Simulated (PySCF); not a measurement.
# CH₅BO₂S: core binding energies at several levels of theory, part 2 of 3

PySCF 2.14.0. Atoms count from 0. Earlier steps stand in the parts before.

## 6. Core-electron binding energies: PBE, X2C

Job settings and geometry (Å):

```
{"job": {"kind": "xps", "xc": "PBE"}, "charge": 0, "multiplicity": 1}
O     -0.374588     0.741306    -1.220093
B     -0.544326    -0.037851    -0.112647
O     -1.651114    -0.796560     0.122358
C      0.606914    -0.041689     0.965501
S      2.235796    -0.394257     0.224203
H     -1.087207     0.715614    -1.864513
H     -2.330381    -0.762212    -0.558381
H      0.638673     0.913001     1.517345
H      0.431723    -0.837884     1.702786
H      2.125128     0.481328    -0.797760
```

Method: delta-SCF UKS PBE, pcX-2 on the ionised atom, pcseg-1 elsewhere, spin-free X2C.

The log of the run:

```text
ground state, core basis on atom 0 (O), 130 functions
  cycle   1  E = -615.18959441  |g| = 9.99e-01
  cycle   2  E = -614.72577506  |g| = 1.84e+00
  cycle   3  E = -615.37204890  |g| = 1.29e-01
  cycle   4  E = -615.37484388  |g| = 7.60e-02
  cycle   5  E = -615.37595281  |g| = 3.10e-02
  cycle   6  E = -615.37614568  |g| = 6.52e-03
  cycle   7  E = -615.37615589  |g| = 1.98e-03
  cycle   8  E = -615.37615675  |g| = 8.78e-04
  cycle   9  E = -615.37615676  |g| = 1.56e-04
  E(ground) = -615.37619262 Eh
hole in O 1s of atom 0
  cycle   1  E = -594.78636730  |g| = 2.24e+00
  cycle   2  E = -592.31987731  |g| = 2.79e+00
  cycle   3  E = -595.20455056  |g| = 8.28e-01
  cycle   4  E = -595.49208411  |g| = 4.65e-01
  cycle   5  E = -595.56129176  |g| = 2.51e-01
  cycle   6  E = -595.58280205  |g| = 8.37e-02
  cycle   7  E = -595.58663500  |g| = 1.56e-02
  cycle   8  E = -595.58674792  |g| = 6.62e-03
  cycle   9  E = -595.58676865  |g| = 1.93e-03
  cycle  10  E = -595.58677059  |g| = 5.09e-04
  cycle  11  E = -595.58677012  |g| = 7.59e-05
  E(ion) = -595.58682742 Eh   <S^2> = 0.7561   hole on atom = 1.000   binding energy = 538.496 eV
ground state, core basis on atom 1 (B), 130 functions
  cycle   1  E = -615.34746960  |g| = 6.71e-02
  cycle   2  E = -615.34675227  |g| = 7.30e-02
  cycle   3  E = -615.34754521  |g| = 3.41e-02
  cycle   4  E = -615.34773809  |g| = 1.12e-02
  cycle   5  E = -615.34776483  |g| = 2.14e-03
  cycle   6  E = -615.34776478  |g| = 2.71e-04
  E(ground) = -615.34798743 Eh
hole in B 1s of atom 1
  cycle   1  E = -607.72271806  |g| = 1.19e+00
  cycle   2  E = -605.56490505  |g| = 2.11e+00
  cycle   3  E = -607.90873633  |g| = 5.57e-01
  cycle   4  E = -608.06803542  |g| = 3.12e-01
  cycle   5  E = -608.10642103  |g| = 1.72e-01
  cycle   6  E = -608.11716689  |g| = 7.22e-02
  cycle   7  E = -608.11945551  |g| = 3.48e-02
  cycle   8  E = -608.11991711  |g| = 7.47e-03
  cycle   9  E = -608.11995474  |g| = 2.65e-03
  cycle  10  E = -608.11995764  |g| = 9.69e-04
  cycle  11  E = -608.11995718  |g| = 2.13e-04
  E(ion) = -608.12014854 Eh   <S^2> = 0.7724   hole on atom = 1.000   binding energy = 196.680 eV
ground state, core basis on atom 3 (C), 130 functions
  cycle   1  E = -615.34810878  |g| = 7.39e-02
  cycle   2  E = -615.34785902  |g| = 3.89e-02
  cycle   3  E = -615.34774946  |g| = 4.48e-02
  cycle   4  E = -615.34822572  |g| = 3.28e-03
  cycle   5  E = -615.34822978  |g| = 3.65e-04
  E(ground) = -615.34806208 Eh
hole in C 1s of atom 3
  cycle   1  E = -604.13187905  |g| = 1.53e+00
  cycle   2  E = -602.94104512  |g| = 2.14e+00
  cycle   3  E = -604.60851449  |g| = 4.28e-01
  cycle   4  E = -604.67060437  |g| = 2.29e-01
  cycle   5  E = -604.69304343  |g| = 8.09e-02
  cycle   6  E = -604.69538200  |g| = 1.75e-02
  cycle   7  E = -604.69556317  |g| = 4.10e-03
  cycle   8  E = -604.69556633  |g| = 2.96e-03
  cycle   9  E = -604.69556954  |g| = 7.06e-04
  cycle  10  E = -604.69557048  |g| = 1.98e-04
  E(ion) = -604.69538021 Eh   <S^2> = 0.7623   hole on atom = 1.000   binding energy = 289.874 eV
ground state, core basis on atom 4 (S), 141 functions
  cycle   1  E = -615.48510718  |g| = 3.55e-01
  cycle   2  E = -615.48516149  |g| = 5.03e-02
  cycle   3  E = -615.48495366  |g| = 4.78e-02
  cycle   4  E = -615.48534795  |g| = 1.68e-02
  cycle   5  E = -615.48541736  |g| = 3.43e-03
  cycle   6  E = -615.48541893  |g| = 9.98e-04
  cycle   7  E = -615.48541827  |g| = 1.68e-04
  E(ground) = -615.48534264 Eh
hole in S 1s of atom 4
  cycle   1  E = -523.40843626  |g| = 5.17e+00
  cycle   2  E = -521.57660964  |g| = 2.86e+00
  cycle   3  E = -514.91464461  |g| = 3.06e+00
  cycle   4  E = -524.55401338  |g| = 3.39e-01
  cycle   5  E = -524.48781397  |g| = 5.23e-01
  cycle   6  E = -524.60666319  |g| = 4.93e-02
  cycle   7  E = -524.60750019  |g| = 2.41e-02
  cycle   8  E = -524.60779195  |g| = 6.45e-03
  cycle   9  E = -524.60780949  |g| = 1.57e-03
  cycle  10  E = -524.60781083  |g| = 4.05e-04
  E(ion) = -524.60767370 Eh   <S^2> = 0.7512   hole on atom = 1.000   binding energy = 2472.907 eV
hole in S 2p of atom 4
  cycle   1  E = -608.87177316  |g| = 1.53e+00
  cycle   2  E = -606.99143907  |g| = 1.98e+00
  cycle   3  E = -608.82757645  |g| = 1.01e+00
  cycle   4  E = -609.26896690  |g| = 1.77e-01
  cycle   5  E = -609.28324685  |g| = 1.46e-01
  cycle   6  E = -609.29081641  |g| = 6.05e-02
  cycle   7  E = -609.29232175  |g| = 1.78e-02
  cycle   8  E = -609.29243274  |g| = 5.49e-03
  cycle   9  E = -609.29244549  |g| = 1.46e-03
  cycle  10  E = -609.29244642  |g| = 4.41e-04
  E(ion) = -609.29230609 Eh   <S^2> = 0.7512   hole on atom = 1.001   binding energy = 168.521 eV
  2p3/2 = 168.276 eV   2p1/2 = 169.523 eV
```

Run time: 6.4 s. Hardware: 1 thread of AMD EPYC 9R45, shared host; peak memory 0.49 GiB.

Binding energies by hole, beside the orbital energy of the ground state; the difference holds orbital relaxation and, for a density functional, its self-interaction error:

| hole | stands for | environment | ΔSCF (eV; 2p as the shell's mean) | −ε (eV) | ⟨S²⟩ |
| --- | --- | --- | --- | --- | --- |
| O1s on O0 | O0, O2 | oxygen bonded to B, H | 538.50 | 511.3 | 0.756 |
| B1s on B1 | B1 | boron bonded to C, 2 O | 196.68 | 178.1 | 0.772 |
| C1s on C3 | C3 | sp3 CH2 bonded to B and S | 289.87 | 269.3 | 0.762 |
| S1s on S4 | S4 | thiol sulfur | 2472.91 | 2402.5 | 0.751 |
| S2p on S4 | S4 | thiol sulfur | 168.69 | 154.3 | 0.751 |

Each hole run stands for the others of its class of like atoms.

With the spin-orbit splitting: S4 2p3/2 168.28, 2p1/2 169.52 eV. The table gives each 2p level as the mean over the whole 2p shell (two parts 2p3/2, one part 2p1/2), which differs a little from the single hole in the log.

## 7. X-ray photoelectron lines: HF, X2C

Settings changed since step 6:

```diff
@@ -1,2 +1,2 @@
-{"job": {"kind": "xps", "xc": "PBE"}, "charge": 0, "multiplicity": 1}
+{"job": {"kind": "xps", "xc": "HF"}, "charge": 0, "multiplicity": 1}
 O     -0.374588     0.741306    -1.220093
```

Level: delta-SCF UKS HF, pcX-2 on the ionised atom, pcseg-1 elsewhere, spin-free X2C.

The log of the run:

```text
ground state, core basis on atom 0 (O), 130 functions
  cycle   1  E = -613.78759623  |g| = 6.63e-01
  cycle   2  E = -613.87137338  |g| = 3.52e-01
  cycle   3  E = -613.89312661  |g| = 5.92e-02
  cycle   4  E = -613.89433224  |g| = 1.14e-02
  cycle   5  E = -613.89439373  |g| = 2.77e-03
  cycle   6  E = -613.89439766  |g| = 1.01e-03
  cycle   7  E = -613.89439810  |g| = 2.81e-04
  E(ground) = -613.89439810 Eh
hole in O 1s of atom 0
  cycle   1  E = -593.29483925  |g| = 2.20e+00
  cycle   2  E = -593.82744795  |g| = 1.11e+00
  cycle   3  E = -594.08160661  |g| = 1.02e-01
  cycle   4  E = -594.08448941  |g| = 2.72e-02
  cycle   5  E = -594.08485500  |g| = 1.42e-02
  cycle   6  E = -594.08503740  |g| = 4.93e-03
  cycle   7  E = -594.08506668  |g| = 1.47e-03
  cycle   8  E = -594.08506920  |g| = 5.78e-04
  cycle   9  E = -594.08506956  |g| = 2.01e-04
  E(ion) = -594.08506956 Eh   <S^2> = 0.7672   hole on atom = 1.000   binding energy = 539.039 eV
ground state, core basis on atom 1 (B), 130 functions
  cycle   1  E = -613.86480783  |g| = 4.12e-02
  cycle   2  E = -613.86503083  |g| = 1.95e-02
  cycle   3  E = -613.86509408  |g| = 4.01e-03
  cycle   4  E = -613.86509742  |g| = 5.78e-04
  cycle   5  E = -613.86509752  |g| = 2.35e-04
  E(ground) = -613.86509752 Eh
hole in B 1s of atom 1
  cycle   1  E = -606.21062938  |g| = 1.16e+00
  cycle   2  E = -606.48584465  |g| = 4.91e-01
  cycle   3  E = -606.57603088  |g| = 1.41e-01
  cycle   4  E = -606.58377157  |g| = 3.25e-02
  cycle   5  E = -606.58439783  |g| = 1.28e-02
  cycle   6  E = -606.58465652  |g| = 6.49e-03
  cycle   7  E = -606.58513708  |g| = 1.06e-02
  cycle   8  E = -606.58477395  |g| = 3.80e-03
  cycle   9  E = -606.58476657  |g| = 2.24e-03
  cycle  10  E = -606.58478400  |g| = 2.64e-03
  cycle  11  E = -606.58475947  |g| = 6.77e-04
  cycle  12  E = -606.58476191  |g| = 8.47e-04
  cycle  13  E = -606.58475968  |g| = 3.88e-04
  E(ion) = -606.58475968 Eh   <S^2> = 0.7727   hole on atom = 1.000   binding energy = 198.108 eV
ground state, core basis on atom 3 (C), 130 functions
  cycle   1  E = -613.86519967  |g| = 2.84e-02
  cycle   2  E = -613.86529636  |g| = 6.09e-03
  cycle   3  E = -613.86530350  |g| = 3.02e-03
  cycle   4  E = -613.86530550  |g| = 3.83e-04
  E(ground) = -613.86530550 Eh
hole in C 1s of atom 3
  cycle   1  E = -602.62528087  |g| = 1.50e+00
  cycle   2  E = -602.94535045  |g| = 8.34e-01
  cycle   3  E = -603.18104976  |g| = 1.19e-01
  cycle   4  E = -603.18743179  |g| = 2.48e-02
  cycle   5  E = -603.18810046  |g| = 1.62e-02
  cycle   6  E = -603.18854839  |g| = 9.95e-03
  cycle   7  E = -603.18883901  |g| = 3.94e-03
  cycle   8  E = -603.18889298  |g| = 1.59e-03
  cycle   9  E = -603.18890107  |g| = 8.45e-04
  cycle  10  E = -603.18890335  |g| = 4.67e-04
  E(ion) = -603.18890335 Eh   <S^2> = 0.7975   hole on atom = 1.000   binding energy = 290.520 eV
ground state, core basis on atom 4 (S), 141 functions
  cycle   1  E = -614.00004749  |g| = 1.00e-01
  cycle   2  E = -614.00026745  |g| = 1.06e-02
  cycle   3  E = -614.00028218  |g| = 3.43e-03
  cycle   4  E = -614.00028499  |g| = 9.84e-04
  cycle   5  E = -614.00028544  |g| = 3.23e-04
  E(ground) = -614.00028544 Eh
hole in S 1s of atom 4
  cycle   1  E = -521.77048314  |g| = 5.05e+00
  cycle   2  E = -522.80529655  |g| = 1.12e+00
  cycle   3  E = -522.93326785  |g| = 1.21e-01
  cycle   4  E = -522.93730051  |g| = 2.50e-02
  cycle   5  E = -522.93758252  |g| = 5.78e-03
  cycle   6  E = -522.93761949  |g| = 2.86e-03
  cycle   7  E = -522.93763287  |g| = 1.49e-03
  cycle   8  E = -522.93763855  |g| = 7.60e-04
  cycle   9  E = -522.93763998  |g| = 3.93e-04
  E(ion) = -522.93763998 Eh   <S^2> = 0.7542   hole on atom = 1.000   binding energy = 2477.941 eV
hole in S 2p of atom 4
  cycle   1  E = -607.37732440  |g| = 1.48e+00
  cycle   2  E = -607.73661282  |g| = 5.25e-01
  cycle   3  E = -607.78785774  |g| = 3.42e-02
  cycle   4  E = -607.78869540  |g| = 1.60e-02
  cycle   5  E = -607.78892557  |g| = 7.99e-03
  cycle   6  E = -607.78905248  |g| = 4.43e-03
  cycle   7  E = -607.78910267  |g| = 2.07e-03
  cycle   8  E = -607.78911454  |g| = 8.71e-04
  cycle   9  E = -607.78911598  |g| = 3.51e-04
  E(ion) = -607.78911598 Eh   <S^2> = 0.7659   hole on atom = 1.001   binding energy = 169.015 eV
  2p3/2 = 168.598 eV   2p1/2 = 169.782 eV
```

It took 6.6 s on 1 thread of AMD EPYC 9R45, shared host; peak memory 0.45 GiB.

Binding energies by hole, beside the orbital energy of the ground state; the difference holds orbital relaxation and, for a density functional, its self-interaction error:

| hole | stands for | environment | ΔSCF (eV; 2p as the shell's mean) | −ε (eV) | ⟨S²⟩ |
| --- | --- | --- | --- | --- | --- |
| O1s on O0 | O0, O2 | oxygen bonded to B, H | 539.04 | 560.5 | 0.767 |
| B1s on B1 | B1 | boron bonded to C, 2 O | 198.11 | 208.3 | 0.773 |
| C1s on C3 | C3 | sp3 CH2 bonded to B and S | 290.52 | 305.9 | 0.797 |
| S1s on S4 | S4 | thiol sulfur | 2477.94 | 2509.7 | 0.754 |
| S2p on S4 | S4 | thiol sulfur | 168.99 | 180.2 | 0.766 |

Each hole run stands for the others of its class of like atoms.

With the spin-orbit splitting: S4 2p3/2 168.60, 2p1/2 169.78 eV. The table gives each 2p level as the mean over the whole 2p shell (two parts 2p3/2, one part 2p1/2), which differs a little from the single hole in the log.

## 8. X-ray photoelectron lines: SCAN, X2C

Settings changed since step 7:

```diff
@@ -1,2 +1,2 @@
-{"job": {"kind": "xps", "xc": "HF"}, "charge": 0, "multiplicity": 1}
+{"job": {"kind": "xps", "basis": "pcX-1"}, "charge": 0, "multiplicity": 1}
 O     -0.374588     0.741306    -1.220093
```

Method: delta-SCF UKS SCAN, pcX-1 on the ionised atom, pcseg-1 elsewhere, spin-free X2C.

The log of the run:

```text
ground state, core basis on atom 0 (O), 109 functions
  cycle   1  E = -615.51799159  |g| = 9.33e-01
  cycle   2  E = -615.29252640  |g| = 1.45e+00
  cycle   3  E = -615.67524589  |g| = 1.04e-01
  cycle   4  E = -615.67728458  |g| = 4.09e-02
  cycle   5  E = -615.67762959  |g| = 1.92e-02
  cycle   6  E = -615.67769710  |g| = 5.65e-03
  cycle   7  E = -615.67770496  |g| = 2.45e-03
  cycle   8  E = -615.67770525  |g| = 6.88e-04
  cycle   9  E = -615.67770600  |g| = 1.17e-04
  E(ground) = -615.70026431 Eh
hole in O 1s of atom 0
  cycle   1  E = -595.05710928  |g| = 2.21e+00
  cycle   2  E = -592.96531269  |g| = 2.50e+00
  cycle   3  E = -595.48854200  |g| = 8.03e-01
  cycle   4  E = -595.79644346  |g| = 3.24e-01
  cycle   5  E = -595.82885334  |g| = 1.86e-01
  cycle   6  E = -595.84089918  |g| = 6.92e-02
  cycle   7  E = -595.84323797  |g| = 1.35e-02
  cycle   8  E = -595.84332278  |g| = 5.82e-03
  cycle   9  E = -595.84334028  |g| = 1.67e-03
  cycle  10  E = -595.84334221  |g| = 6.07e-04
  cycle  11  E = -595.84334248  |g| = 1.12e-04
  E(ion) = -595.86856746 Eh   <S^2> = 0.7605   hole on atom = 1.000   binding energy = 539.648 eV
ground state, core basis on atom 1 (B), 109 functions
  cycle   1  E = -615.67464067  |g| = 3.29e-02
  cycle   2  E = -615.67444799  |g| = 4.18e-02
  cycle   3  E = -615.67475129  |g| = 9.49e-03
  cycle   4  E = -615.67476580  |g| = 3.75e-03
  cycle   5  E = -615.67476779  |g| = 6.47e-04
  cycle   6  E = -615.67476729  |g| = 2.03e-04
  E(ground) = -615.70149112 Eh
hole in B 1s of atom 1
  cycle   1  E = -608.02555830  |g| = 1.17e+00
  cycle   2  E = -606.19397349  |g| = 1.89e+00
  cycle   3  E = -608.18975875  |g| = 5.71e-01
  cycle   4  E = -608.38251721  |g| = 2.38e-01
  cycle   5  E = -608.39992313  |g| = 1.44e-01
  cycle   6  E = -608.40722815  |g| = 6.13e-02
  cycle   7  E = -608.40857464  |g| = 2.68e-02
  cycle   8  E = -608.40888297  |g| = 7.76e-03
  cycle   9  E = -608.40891026  |g| = 3.17e-03
  cycle  10  E = -608.40891692  |g| = 1.77e-03
  cycle  11  E = -608.40891923  |g| = 9.51e-04
  cycle  12  E = -608.40892166  |g| = 2.25e-04
  E(ion) = -608.43627906 Eh   <S^2> = 0.7769   hole on atom = 1.000   binding energy = 197.696 eV
ground state, core basis on atom 3 (C), 109 functions
  cycle   1  E = -615.67579760  |g| = 3.41e-02
  cycle   2  E = -615.67556966  |g| = 4.34e-02
  cycle   3  E = -615.67600650  |g| = 6.99e-03
  cycle   4  E = -615.67601523  |g| = 3.14e-03
  cycle   5  E = -615.67601859  |g| = 6.10e-04
  cycle   6  E = -615.67601811  |g| = 1.34e-04
  E(ground) = -615.70119295 Eh
hole in C 1s of atom 3
  cycle   1  E = -604.42490072  |g| = 1.51e+00
  cycle   2  E = -603.60242692  |g| = 1.88e+00
  cycle   3  E = -604.91418469  |g| = 4.11e-01
  cycle   4  E = -604.97880559  |g| = 1.66e-01
  cycle   5  E = -604.99095174  |g| = 6.21e-02
  cycle   6  E = -604.99225584  |g| = 1.60e-02
  cycle   7  E = -604.99240428  |g| = 3.69e-03
  cycle   8  E = -604.99241676  |g| = 2.62e-03
  cycle   9  E = -604.99242181  |g| = 1.66e-03
  cycle  10  E = -604.99242369  |g| = 7.57e-04
  cycle  11  E = -604.99242534  |g| = 1.70e-04
  E(ion) = -605.01734615 Eh   <S^2> = 0.7723   hole on atom = 1.000   binding energy = 290.722 eV
ground state, core basis on atom 4 (S), 121 functions
  cycle   1  E = -615.82170388  |g| = 2.65e-01
  cycle   2  E = -615.82128565  |g| = 6.15e-02
  cycle   3  E = -615.82042305  |g| = 8.21e-02
  cycle   4  E = -615.82225831  |g| = 5.42e-03
  cycle   5  E = -615.82226237  |g| = 2.44e-03
  cycle   6  E = -615.82226368  |g| = 3.90e-04
  E(ground) = -615.83120561 Eh
hole in S 1s of atom 4
  cycle   1  E = -523.60535903  |g| = 5.07e+00
  cycle   2  E = -523.90125102  |g| = 2.14e+00
  cycle   3  E = -524.38100297  |g| = 9.28e-01
  cycle   4  E = -524.75197775  |g| = 3.33e-01
  cycle   5  E = -524.79160206  |g| = 1.48e-01
  cycle   6  E = -524.79976441  |g| = 4.82e-02
  cycle   7  E = -524.80054616  |g| = 1.92e-02
  cycle   8  E = -524.80069349  |g| = 3.81e-03
  cycle   9  E = -524.80070109  |g| = 1.51e-03
  cycle  10  E = -524.80070190  |g| = 5.47e-04
  cycle  11  E = -524.80070111  |g| = 1.77e-04
  E(ion) = -524.80309475 Eh   <S^2> = 0.7515   hole on atom = 1.000   binding energy = 2477.001 eV
hole in S 2p of atom 4
  cycle   1  E = -609.16367829  |g| = 1.51e+00
  cycle   2  E = -609.15540591  |g| = 1.19e+00
  cycle   3  E = -609.54764481  |g| = 2.74e-01
  cycle   4  E = -609.57951404  |g| = 1.27e-01
  cycle   5  E = -609.58524840  |g| = 5.33e-02
  cycle   6  E = -609.58620733  |g| = 2.45e-02
  cycle   7  E = -609.58643981  |g| = 6.65e-03
  cycle   8  E = -609.58645867  |g| = 2.07e-03
  cycle   9  E = -609.58646136  |g| = 8.84e-04
  cycle  10  E = -609.58646201  |g| = 6.03e-04
  cycle  11  E = -609.58646276  |g| = 1.75e-04
  E(ion) = -609.60363242 Eh   <S^2> = 0.7528   hole on atom = 1.001   binding energy = 169.461 eV
  2p3/2 = 169.292 eV   2p1/2 = 170.554 eV
```

It took 8.3 s on 1 thread of AMD EPYC 9R45, shared host; peak memory 0.45 GiB.

The holes in one table. −ε is the ground-state orbital energy:

| hole | stands for | environment | ΔSCF (eV; 2p as the shell's mean) | −ε (eV) | ⟨S²⟩ |
| --- | --- | --- | --- | --- | --- |
| O1s on O0 | O0, O2 | oxygen bonded to B, H | 539.65 | 517.1 | 0.761 |
| B1s on B1 | B1 | boron bonded to C, 2 O | 197.70 | 181.2 | 0.777 |
| C1s on C3 | C3 | sp3 CH2 bonded to B and S | 290.72 | 273.8 | 0.772 |
| S1s on S4 | S4 | thiol sulfur | 2477.00 | 2414.4 | 0.751 |
| S2p on S4 | S4 | thiol sulfur | 169.71 | 157.5 | 0.753 |

Each hole run stands for the others of its class of like atoms.

With the spin-orbit splitting: S4 2p3/2 169.29, 2p1/2 170.55 eV. The table gives each 2p level as the mean over the whole 2p shell (two parts 2p3/2, one part 2p1/2), which differs a little from the single hole in the log.

(Continued in part 3 of 3.)
